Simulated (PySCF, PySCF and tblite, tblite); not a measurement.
# C7H6N2: conformers and averaged spectra, part 2 of 4

PySCF and tblite. Atoms count from 0.

## 3. GFN2-xTB relaxation, conformer 4

What the job is given:

```
{"job": {"xc": "GFN2-xTB", "basis": "xTB", "kind": "relax"}, "charge": 0, "multiplicity": 1}
N     -2.602500     1.572700    -1.430000
C     -2.301500     0.698400    -0.753800
C     -1.891000    -0.429600     0.123500
C     -0.480300    -0.249200     0.653600
C      0.546900    -0.388700    -0.397200
C      1.551500     0.418600    -0.740500
C      1.904100     1.616800    -0.072900
N      2.198300     2.583100     0.511000
C      1.880800    -0.936600    -0.337600
H     -2.600200    -0.488000     0.969700
H     -1.990900    -1.372300    -0.431900
H     -0.308400    -1.042000     1.413300
H     -0.399200     0.704800     1.195200
H      2.321400    -1.077900     0.634600
H      2.166700    -1.602100    -1.124500
```

Standard output:

```text
step      E/eV     max force
  0    -644.18073    3.831
  1    -644.34158    3.822
  2    -644.44147    4.651
  3    -644.55269    2.993
  4    -644.63954    0.678
  5    -644.69870    0.735
  6    -644.74839    1.340
  7    -644.74242    3.058
  8    -644.80327    0.606
  9    -644.83955    0.688
 10    -644.90831    1.713
 11    -644.97849    1.625
 12    -645.03613    1.011
 13    -645.08883    0.609
 14    -645.13913    1.255
 15    -645.18068    1.132
 16    -645.22211    0.673
 17    -645.24926    1.090
 18    -645.24339    2.629
 19    -645.28793    0.481
 20    -645.30399    0.391
 21    -645.34225    0.389
 22    -645.35832    0.417
 23    -645.38580    0.476
 24    -645.40660    0.381
 25    -645.42703    0.364
 26    -645.43799    0.653
 27    -645.44594    0.457
 28    -645.45780    0.243
 29    -645.47700    0.387
 30    -645.48738    0.350
 31    -645.49885    0.227
 32    -645.50652    0.240
 33    -645.51337    0.273
 34    -645.51956    0.260
 35    -645.52658    0.236
 36    -645.53447    0.231
 37    -645.54189    0.223
 38    -645.54692    0.210
 39    -645.54999    0.195
 40    -645.55236    0.141
 41    -645.55418    0.117
 42    -645.55565    0.107
 43    -645.55692    0.099
 44    -645.55789    0.090
 45    -645.55866    0.101
 46    -645.55943    0.091
 47    -645.56032    0.085
 48    -645.56131    0.095
 49    -645.56211    0.069
 50    -645.56262    0.063
 51    -645.56303    0.071
 52    -645.56345    0.058
 53    -645.56386    0.060
 54    -645.56420    0.046
 55    -645.56451    0.051
 56    -645.56490    0.054
 57    -645.56539    0.072
 58    -645.56587    0.070
 59    -645.56618    0.036
 60    -645.56618    0.036
 61    -645.56625    0.064
 62    -645.56641    0.038
 63    -645.56651    0.039
 64    -645.56660    0.114
 65    -645.56673    0.054
 66    -645.56681    0.047
 67    -645.56691    0.032
 68    -645.56720    0.060
 69    -645.56734    0.054
 70    -645.56750    0.033
 71    -645.56761    0.026
 72    -645.56773    0.035
 73    -645.56784    0.035
 74    -645.56795    0.026
 75    -645.56807    0.029
 76    -645.56819    0.038
 77    -645.56832    0.042
 78    -645.56844    0.034
 79    -645.56858    0.035
 80    -645.56878    0.051
 81    -645.56908    0.055
 82    -645.56943    0.065
 83    -645.56981    0.053
 84    -645.57023    0.054
 85    -645.57069    0.087
 86    -645.57120    0.101
 87    -645.57170    0.083
 88    -645.57211    0.042
 89    -645.57243    0.048
 90    -645.57275    0.075
 91    -645.57319    0.093
 92    -645.57373    0.075
 93    -645.57431    0.072
 94    -645.57487    0.086
 95    -645.57543    0.080
 96    -645.57611    0.172
 97    -645.57690    0.138
 98    -645.57782    0.060
 99    -645.57837    0.079
100    -645.57909    0.087
101    -645.57959    0.070
102    -645.58008    0.092
103    -645.58073    0.093
104    -645.58183    0.157
105    -645.58256    0.116
106    -645.58324    0.084
107    -645.58373    0.061
108    -645.58411    0.055
109    -645.58454    0.128
110    -645.58504    0.063
111    -645.58570    0.062
112    -645.58601    0.074
113    -645.58633    0.103
114    -645.58668    0.079
115    -645.58710    0.056
116    -645.58751    0.068
117    -645.58787    0.107
118    -645.58816    0.058
119    -645.58861    0.075
120    -645.58920    0.063
121    -645.58941    0.038
122    -645.58954    0.036
123    -645.58966    0.076
124    -645.58979    0.051
125    -645.58993    0.052
126    -645.59002    0.044
127    -645.59007    0.023
128    -645.59013    0.038
129    -645.59023    0.043
130    -645.59030    0.038
131    -645.59041    0.039
132    -645.59056    0.048
133    -645.59076    0.067
134    -645.59097    0.054
135    -645.59115    0.034
136    -645.59132    0.035
137    -645.59152    0.073
138    -645.59183    0.075
139    -645.59230    0.114
140    -645.59276    0.067
141    -645.59318    0.078
142    -645.59349    0.044
143    -645.59378    0.086
144    -645.59406    0.077
145    -645.59434    0.065
146    -645.59452    0.048
147    -645.59466    0.033
148    -645.59481    0.032
149    -645.59499    0.030
150    -645.59520    0.044
151    -645.59539    0.043
152    -645.59559    0.086
153    -645.59577    0.032
154    -645.59598    0.038
155    -645.59614    0.036
156    -645.59626    0.025
157    -645.59631    0.012
158    -645.59633    0.010
159    -645.59634    0.008
160    -645.59635    0.007
161    -645.59636    0.009
162    -645.59637    0.009
163    -645.59638    0.009
164    -645.59640    0.012
165    -645.59643    0.015
166    -645.59646    0.017
167    -645.59651    0.015
168    -645.59655    0.014
169    -645.59659    0.014
170    -645.59663    0.014
171    -645.59665    0.011
172    -645.59666    0.008
173    -645.59667    0.006
174    -645.59667    0.005
175    -645.59667    0.003
```

Gain 1.416 eV; displacement 0.92 Å root mean square.

**GFN2-xTB relaxation, conformer 5**

What the job is given:

```
{"job": {"xc": "GFN2-xTB", "basis": "xTB", "kind": "relax"}, "charge": 0, "multiplicity": 1}
N      3.597000     0.838600     1.520400
C      2.705600     0.669900     0.774100
C      1.609200     0.438600    -0.146900
C      0.519900    -0.426600     0.479800
C     -0.585900    -0.736600    -0.452700
C     -1.897700    -0.869500    -0.237700
C     -2.526400    -0.716400     1.013100
N     -3.033500    -0.575500     2.052200
C     -1.469100     0.165300    -1.144100
H      1.171600     1.407800    -0.442600
H      1.978300    -0.035200    -1.063700
H      0.139900     0.047000     1.399600
H      0.963400    -1.384200     0.813300
H     -1.527200     1.189700    -0.800500
H     -1.649600    -0.004700    -2.193800
```

Standard output:

```text
step      E/eV     max force
  0    -644.17976    3.857
  1    -643.97241   13.004
  2    -644.42466    3.144
  3    -644.51599    3.236
  4    -644.64219    1.208
  5    -644.66837    2.815
  6    -644.75136    0.837
  7    -644.79385    0.772
  8    -644.82322    0.584
  9    -644.86733    0.718
 10    -644.93583    0.823
 11    -645.00527    0.996
 12    -645.06677    1.202
 13    -645.13355    1.207
 14    -645.21369    0.913
 15    -645.29190    0.678
 16    -645.35235    0.519
 17    -645.39453    0.846
 18    -645.36403    3.211
 19    -645.44005    0.632
 20    -645.45411    0.421
 21    -645.48051    1.087
 22    -645.48632    0.313
 23    -645.49348    0.209
 24    -645.50290    0.175
 25    -645.50604    0.149
 26    -645.50839    0.126
 27    -645.51003    0.113
 28    -645.51172    0.087
 29    -645.51352    0.118
 30    -645.51608    0.171
 31    -645.51960    0.162
 32    -645.52344    0.267
 33    -645.52648    0.167
 34    -645.52851    0.114
 35    -645.53043    0.133
 36    -645.53236    0.102
 37    -645.53424    0.098
 38    -645.53551    0.091
 39    -645.53665    0.086
 40    -645.53787    0.091
 41    -645.53950    0.113
 42    -645.54125    0.116
 43    -645.54306    0.118
 44    -645.54489    0.120
 45    -645.54699    0.159
 46    -645.54899    0.123
 47    -645.55085    0.109
 48    -645.55209    0.080
 49    -645.55322    0.086
 50    -645.55446    0.092
 51    -645.55556    0.085
 52    -645.55655    0.088
 53    -645.55782    0.116
 54    -645.55936    0.114
 55    -645.56067    0.095
 56    -645.56144    0.072
 57    -645.56197    0.055
 58    -645.56244    0.058
 59    -645.56298    0.061
 60    -645.56352    0.065
 61    -645.56404    0.074
 62    -645.56465    0.068
 63    -645.56536    0.107
 64    -645.56588    0.163
 65    -645.56648    0.134
 66    -645.56697    0.107
 67    -645.56763    0.069
 68    -645.56812    0.075
 69    -645.56889    0.066
 70    -645.56951    0.076
 71    -645.57004    0.050
 72    -645.57043    0.041
 73    -645.57089    0.055
 74    -645.57124    0.065
 75    -645.57158    0.047
 76    -645.57197    0.060
 77    -645.57259    0.074
 78    -645.57331    0.086
 79    -645.57415    0.078
 80    -645.57502    0.291
 81    -645.57581    0.106
 82    -645.57687    0.081
 83    -645.57795    0.095
 84    -645.57877    0.085
 85    -645.57942    0.140
 86    -645.57993    0.068
 87    -645.58046    0.087
 88    -645.58101    0.066
 89    -645.58133    0.061
 90    -645.58158    0.114
 91    -645.58182    0.080
 92    -645.58215    0.028
 93    -645.58215    0.028
 94    -645.58219    0.062
 95    -645.58225    0.045
 96    -645.58231    0.047
 97    -645.58242    0.031
 98    -645.58246    0.118
 99    -645.58255    0.042
100    -645.58260    0.035
101    -645.58273    0.017
102    -645.58279    0.022
103    -645.58284    0.016
104    -645.58286    0.011
105    -645.58288    0.009
106    -645.58289    0.009
107    -645.58290    0.009
108    -645.58291    0.006
109    -645.58291    0.007
110    -645.58292    0.007
111    -645.58293    0.007
112    -645.58293    0.007
113    -645.58294    0.006
114    -645.58295    0.006
115    -645.58295    0.007
116    -645.58296    0.007
117    -645.58297    0.010
118    -645.58298    0.013
119    -645.58300    0.012
120    -645.58301    0.012
121    -645.58303    0.009
122    -645.58304    0.015
123    -645.58307    0.020
124    -645.58311    0.019
125    -645.58314    0.018
126    -645.58318    0.017
127    -645.58321    0.018
128    -645.58325    0.018
129    -645.58328    0.013
130    -645.58330    0.013
131    -645.58333    0.017
132    -645.58337    0.027
133    -645.58345    0.033
134    -645.58354    0.028
135    -645.58361    0.021
136    -645.58367    0.022
137    -645.58374    0.029
138    -645.58382    0.028
139    -645.58389    0.020
140    -645.58395    0.021
141    -645.58399    0.019
142    -645.58405    0.024
143    -645.58410    0.023
144    -645.58415    0.024
145    -645.58418    0.020
146    -645.58422    0.017
147    -645.58426    0.021
148    -645.58432    0.019
149    -645.58436    0.014
150    -645.58439    0.014
151    -645.58443    0.019
152    -645.58450    0.030
153    -645.58460    0.035
154    -645.58472    0.028
155    -645.58481    0.026
156    -645.58488    0.022
157    -645.58492    0.062
158    -645.58497    0.048
159    -645.58500    0.019
160    -645.58503    0.021
161    -645.58504    0.020
162    -645.58507    0.050
163    -645.58513    0.028
164    -645.58520    0.053
165    -645.58525    0.066
166    -645.58532    0.033
167    -645.58546    0.033
168    -645.58559    0.055
169    -645.58570    0.047
170    -645.58579    0.020
171    -645.58586    0.019
172    -645.58591    0.027
173    -645.58595    0.026
174    -645.58598    0.013
175    -645.58601    0.011
176    -645.58601    0.010
177    -645.58603    0.009
178    -645.58604    0.011
179    -645.58605    0.011
180    -645.58607    0.012
181    -645.58609    0.014
182    -645.58612    0.015
183    -645.58615    0.013
184    -645.58618    0.009
185    -645.58619    0.009
186    -645.58620    0.007
187    -645.58621    0.009
188    -645.58623    0.008
189    -645.58623    0.007
190    -645.58624    0.007
191    -645.58625    0.007
192    -645.58626    0.012
193    -645.58628    0.015
194    -645.58630    0.016
195    -645.58632    0.015
196    -645.58635    0.011
197    -645.58637    0.013
198    -645.58640    0.015
199    -645.58644    0.021
200    -645.58649    0.027
201    -645.58654    0.023
202    -645.58659    0.017
203    -645.58662    0.014
204    -645.58665    0.016
205    -645.58667    0.014
206    -645.58669    0.010
207    -645.58670    0.010
208    -645.58671    0.008
209    -645.58673    0.008
210    -645.58674    0.007
211    -645.58675    0.009
212    -645.58676    0.012
213    -645.58677    0.016
214    -645.58677    0.015
215    -645.58678    0.008
216    -645.58678    0.008
217    -645.58679    0.007
218    -645.58679    0.003
```

The energy fell by 1.407 eV, and the atoms moved 0.69 Å (root mean square).

## 4. Shieldings, conformer 1: PBE0/pcSseg-1

What the job is given:

```
{"job": {"xc": "PBE0", "basis": "pcSseg-1", "kind": "nmr", "pop": true}, "charge": 0, "multiplicity": 1}
N     -3.932445    -0.842755     0.747671
C     -2.798758    -0.861157     0.607603
C     -1.369920    -0.848926     0.421294
C     -0.906195     0.523517    -0.092155
C      0.545654     0.569326    -0.258312
C      1.718324    -0.016678    -0.173335
C      2.513677    -1.095821     0.123120
N      3.177146    -2.001669     0.372448
C      1.700825     1.416708    -0.671052
H     -0.888213    -1.077776     1.376397
H     -1.100334    -1.631582    -0.293646
H     -1.210113     1.310561     0.607605
H     -1.384582     0.749649    -1.051984
H      1.878591     1.609692    -1.723081
H      2.051929     2.204898    -0.014486
```

Standard output:

```text
coarse grid: 13448 points
cycle   1  E = -379.1120064679  dE =  1.556e+00  |g| = 5.525e-01  |ddm| = 3.979e+00
cycle   2  E = -378.8353240887  dE =  2.767e-01  |g| = 1.246e+00  |ddm| = 1.808e+00
cycle   3  E = -379.1893369628  dE = -3.540e-01  |g| = 9.566e-02  |ddm| = 1.191e+00
cycle   4  E = -379.1910644951  dE = -1.728e-03  |g| = 5.114e-02  |ddm| = 1.393e-01
cycle   5  E = -379.1914998607  dE = -4.354e-04  |g| = 3.122e-02  |ddm| = 7.052e-02
cycle   6  E = -379.1917055140  dE = -2.057e-04  |g| = 5.264e-03  |ddm| = 2.478e-02
cycle   7  E = -379.1917114185  dE = -5.905e-06  |g| = 1.333e-03  |ddm| = 6.010e-03
final grid: 132672 points
cycle   8  E = -379.2435891083  dE = -3.186e-05  |g| = 6.730e-03  |ddm| = 3.666e-02
cycle   9  E = -379.2435853425  dE =  3.766e-06  |g| = 7.903e-03  |ddm| = 1.445e-02
cycle  10  E = -379.2435993296  dE = -1.399e-05  |g| = 2.321e-03  |ddm| = 8.685e-03
cycle  11  E = -379.2436005896  dE = -1.260e-06  |g| = 3.445e-04  |ddm| = 2.288e-03
cycle  12  E = -379.2436006098  dE = -2.023e-08  |g| = 1.813e-04  |ddm| = 5.025e-04
cycle  13  E = -379.2436006167  dE = -6.875e-09  |g| = 6.824e-05  |ddm| = 2.124e-04
cycle  14  E = -379.2436006177  dE = -1.057e-09  |g| = 1.280e-05  |ddm| = 7.026e-05
cycle  15  E = -379.2436006177  dE = -2.694e-11  |g| = 7.582e-06  |ddm| = 1.716e-05
converged SCF energy = -379.2436006177

GIAO shielding tensors (ppm)
atom      isotropic    diamagn.    paramagn.     s11        s22        s33       span
  0 N      -34.361     338.846    -373.207   -202.690   -202.202    301.809    504.498
  1 C       64.371     257.979    -193.608    -53.440    -47.516    294.068    347.508
  2 C      171.151     246.942     -75.791    157.100    170.521    185.832     28.733
  3 C      154.507     249.557     -95.050    139.199    151.087    173.235     34.036
  4 C       40.127     254.196    -214.069   -103.767     60.293    163.855    267.622
  5 C       91.917     254.819    -162.902    -42.604    133.655    184.700    227.304
  6 C       71.514     260.224    -188.710    -47.083    -36.049    297.674    344.757
  7 N      -85.146     341.358    -426.504   -224.653   -216.628    185.844    410.496
  8 C      169.179     251.869     -82.690    129.937    152.334    225.265     95.328
  9 H       28.970      29.221      -0.251     23.634     29.424     33.851     10.216
 10 H       28.983      29.077      -0.093     23.739     29.323     33.887     10.148
 11 H       28.626      29.398      -0.772     24.164     27.798     33.915      9.751
 12 H       28.601      29.312      -0.710     24.146     27.739     33.919      9.773
 13 H       30.107      30.382      -0.275     25.306     26.844     38.171     12.864
 14 H       30.109      30.389      -0.280     25.311     26.848     38.169     12.858
```

Wall time 20 s (1 thread of Arm Neoverse V2, shared host); peak memory 0.81 GiB.

Key values: HOMO -7.99 eV, LUMO -1.99 eV; dipole 3.51 D.

## 5. Shieldings, conformer 2: PBE0/pcSseg-1

What the job is given:

```
{"job": {"xc": "PBE0", "basis": "pcSseg-1", "kind": "nmr", "pop": false}, "charge": 0, "multiplicity": 1}
N      2.357342     1.073222     1.597960
C      2.071010     0.651964     0.575677
C      1.700095     0.083329    -0.697409
C      0.649273    -1.021516    -0.500677
C     -0.614513    -0.472649    -0.004844
C     -1.384946     0.567342     0.217892
C     -1.648492     1.913796     0.161282
N     -1.878095     3.038675     0.094542
C     -1.932950    -0.791408     0.612992
H      1.298991     0.879318    -1.331104
H      2.597709    -0.325134    -1.169467
H      1.017134    -1.776009     0.202708
H      0.466286    -1.527207    -1.455825
H     -2.716749    -1.236486     0.009746
H     -1.986508    -1.049245     1.664614
```

Standard output:

```text
coarse grid: 13448 points
cycle   1  E = -379.1075012764  dE =  1.560e+00  |g| = 5.566e-01  |ddm| = 3.904e+00
cycle   2  E = -378.8226285157  dE =  2.849e-01  |g| = 1.262e+00  |ddm| = 1.761e+00
cycle   3  E = -379.1864876059  dE = -3.639e-01  |g| = 1.023e-01  |ddm| = 1.164e+00
cycle   4  E = -379.1886011782  dE = -2.114e-03  |g| = 5.049e-02  |ddm| = 1.640e-01
cycle   5  E = -379.1890374690  dE = -4.363e-04  |g| = 3.085e-02  |ddm| = 7.392e-02
cycle   6  E = -379.1892422065  dE = -2.047e-04  |g| = 5.102e-03  |ddm| = 2.457e-02
cycle   7  E = -379.1892471793  dE = -4.973e-06  |g| = 1.921e-03  |ddm| = 6.224e-03
final grid: 132672 points
cycle   8  E = -379.2418333726  dE = -3.048e-05  |g| = 7.739e-03  |ddm| = 4.445e-02
cycle   9  E = -379.2418188013  dE =  1.457e-05  |g| = 1.096e-02  |ddm| = 1.942e-02
cycle  10  E = -379.2418465945  dE = -2.779e-05  |g| = 2.900e-03  |ddm| = 1.243e-02
cycle  11  E = -379.2418485786  dE = -1.984e-06  |g| = 3.994e-04  |ddm| = 2.771e-03
cycle  12  E = -379.2418486042  dE = -2.557e-08  |g| = 2.276e-04  |ddm| = 5.735e-04
cycle  13  E = -379.2418486155  dE = -1.130e-08  |g| = 5.892e-05  |ddm| = 2.209e-04
cycle  14  E = -379.2418486162  dE = -7.161e-10  |g| = 1.810e-05  |ddm| = 6.188e-05
converged SCF energy = -379.2418486162

GIAO shielding tensors (ppm)
atom      isotropic    diamagn.    paramagn.     s11        s22        s33       span
  0 N      -36.041     340.149    -376.190   -208.887   -201.059    301.822    510.709
  1 C       64.299     261.667    -197.369    -53.135    -46.024    292.054    345.189
  2 C      170.438     250.061     -79.622    161.437    171.460    178.418     16.981
  3 C      155.267     247.094     -91.827    141.607    156.279    167.915     26.308
  4 C       41.265     257.578    -216.313   -101.358     62.354    162.799    264.157
  5 C       89.924     255.325    -165.401    -45.042    129.906    184.907    229.949
  6 C       71.489     260.952    -189.463    -47.030    -36.173    297.671    344.701
  7 N      -86.307     342.114    -428.421   -225.196   -218.084    184.361    409.557
  8 C      169.011     251.830     -82.819    129.897    152.057    225.078     95.180
  9 H       28.882      30.206      -1.324     26.070     26.673     33.904      7.834
 10 H       29.155      26.736       2.419     23.980     27.214     36.272     12.292
 11 H       28.558      29.191      -0.632     24.292     27.280     34.103      9.811
 12 H       28.879      28.633       0.246     24.377     26.534     35.726     11.349
 13 H       30.072      30.769      -0.697     25.200     26.697     38.319     13.119
 14 H       30.022      31.035      -1.013     25.075     27.103     37.888     12.812
```

It took 18 s on 1 thread of Arm Neoverse V2, shared host; peak memory 0.9 GiB.

In short: HOMO -7.83 eV, LUMO -1.85 eV; dipole 6.59 D.

(Continued in part 3 of 4.)
